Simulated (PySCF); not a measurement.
# CCSDTQ/SBKJC (core potential) run of H3Sb (SbH3)

Aim: the energy change on altering one bond length of H3Sb (SbH3) at CCSDTQ/SBKJC (core potential), from 2 runs. The job is set up through a Python script.

Program for the calculation: PySCF 2.14.0.

### 1 Starting point

The species is H3Sb (4 atoms), typed as a singlet with charge 0. SMILES: `[H][Sb]([H])[H]`. Geometry: a GFN2-xTB relaxation, a rough one for these elements and not checked as a minimum.

Bond lengths: Sb1–H2 1.686 Å, Sb1–H3 1.685 Å, Sb1–H4 1.686 Å. Angles: H2–Sb1–H3 88.9°, H2–Sb1–H4 88.6°, H3–Sb1–H4 88.8°.

### 2 A single-point energy at CCSDTQ/SBKJC (core potential)

calc.py reads:

```python
from pyscf import gto, cc

mol = gto.M(
    atom='''
Sb    -0.005390     0.006960     0.745310
H      1.362810    -0.030960    -0.238400
H     -0.656650     1.191140    -0.261420
H     -0.700770    -1.167140    -0.245490
''',
    charge=0,
    ecp={'Sb': 'sbkjc'},
    max_memory=1860,
    verbose=3,
    basis='sbkjc',
)

myscf = mol.RHF()
myscf.conv_tol = 1e-10
myscf.kernel()
if not myscf.converged:
    myscf = myscf.newton().run(myscf.mo_coeff, myscf.mo_occ)

mycc = cc.CCSDTQ(myscf)
mycc.kernel()
energy = mycc.e_tot
print(f'total energy: {energy:.8f} hartree')
```

Run with:

```console
$ OMP_NUM_THREADS=1 python calc.py
```

The program printed:

```text
converged SCF energy = -6.96387390566858
_make_eris_incore_RCCSDTQ

WARN: A large `blksize` is being used, which may cause large memory consumption
      for storing contraction intermediates. If memory is sufficient, consider using
      `pyscf.cc.rccsdtq_highm.RCCSDTQ` instead.

RCCSDTQ converged
E(RCCSDTQ) = -7.037471290300442   E_corr = -0.07359738463186721
E_corr(same-spin) = -0.00231757704089103
E_corr(oppo-spin) = -0.0712798075909762
total energy: -7.03747129 hartree
```

Wall time 31 s (1 thread of Arm Neoverse V2, shared host); peak memory 0.26 GiB.

### 3 The distorted shape

run.py reads:

```python
from pyscf import gto, cc

molecule = gto.M(
    atom='''
Sb      -0.279058       0.014545       0.942072
H        1.362810      -0.030960      -0.238400
H       -0.930318       1.198725      -0.064658
H       -0.974438      -1.159555      -0.048728
''',
    basis='sbkjc',
    spin=0,
    verbose=3,
    ecp={'Sb': 'sbkjc'},
    max_memory=1860,
)

myscf = molecule.RHF()
myscf.conv_tol = 1e-10
myscf.kernel()
if not myscf.converged:
    myscf = myscf.newton().run(myscf.mo_coeff, myscf.mo_occ)

mycc = cc.CCSDTQ(myscf)
mycc.kernel()
e_tot = mycc.e_tot
print(f'total energy: {e_tot:.8f} hartree')
```

Run with:

```console
$ OMP_NUM_THREADS=1 python run.py
```

The program printed:

```text
converged SCF energy = -6.94487077718524
_make_eris_incore_RCCSDTQ

WARN: A large `blksize` is being used, which may cause large memory consumption
      for storing contraction intermediates. If memory is sufficient, consider using
      `pyscf.cc.rccsdtq_highm.RCCSDTQ` instead.

RCCSDTQ converged
E(RCCSDTQ) = -7.02643786166873   E_corr = -0.08156708448348818
E_corr(same-spin) = -0.00244968974403401
E_corr(oppo-spin) = -0.0791173947394542
total energy: -7.02643786 hartree
```

Wall time 35 s (1 thread of Arm Neoverse V2, shared host); peak memory 0.26 GiB.

### 4 Summary of results

Level: CCSDTQ/SBKJC (core potential).

| quantity | value |
| --- | --- |
| first shape: total energy | -7.03747 Eh |
| first shape: dipole moment (Hartree–Fock density) | 0.28 D |
| first shape: HOMO energy (Hartree–Fock orbitals) | -9.88 eV |
| first shape: LUMO energy (Hartree–Fock orbitals) | 2.92 eV |
| first shape: HOMO–LUMO gap (Hartree–Fock orbitals) | 12.81 eV |
| first shape: correlation energy | -73.6 mEh |
| first shape: T1 diagnostic | 0.011 |
| distorted shape: total energy | -7.02644 Eh |
| distorted shape: dipole moment (Hartree–Fock density) | 0.73 D |
| distorted shape: HOMO energy (Hartree–Fock orbitals) | -9.93 eV |
| distorted shape: LUMO energy (Hartree–Fock orbitals) | 2.06 eV |
| distorted shape: HOMO–LUMO gap (Hartree–Fock orbitals) | 11.99 eV |
| distorted shape: correlation energy | -81.6 mEh |
| distorted shape: T1 diagnostic | 0.013 |
| energy change with the Sb1–H2 bond stretched from 1.686 to 2.023 Å | 0.300 eV |

**Reading.** With the Sb1–H2 bond stretched from 1.686 to 2.023 Å the energy rises by 0.30 eV (6.9 kcal/mol). The first shape isn't relaxed at this level, so the change isn't measured from a minimum. Mulliken charges (first shape) of the mean-field density run from -0.15 on H2 to +0.46 on Sb1. Mulliken charges (distorted shape) of the mean-field density run from -0.16 on H3 to +0.45 on Sb1; they depend strongly on the basis.
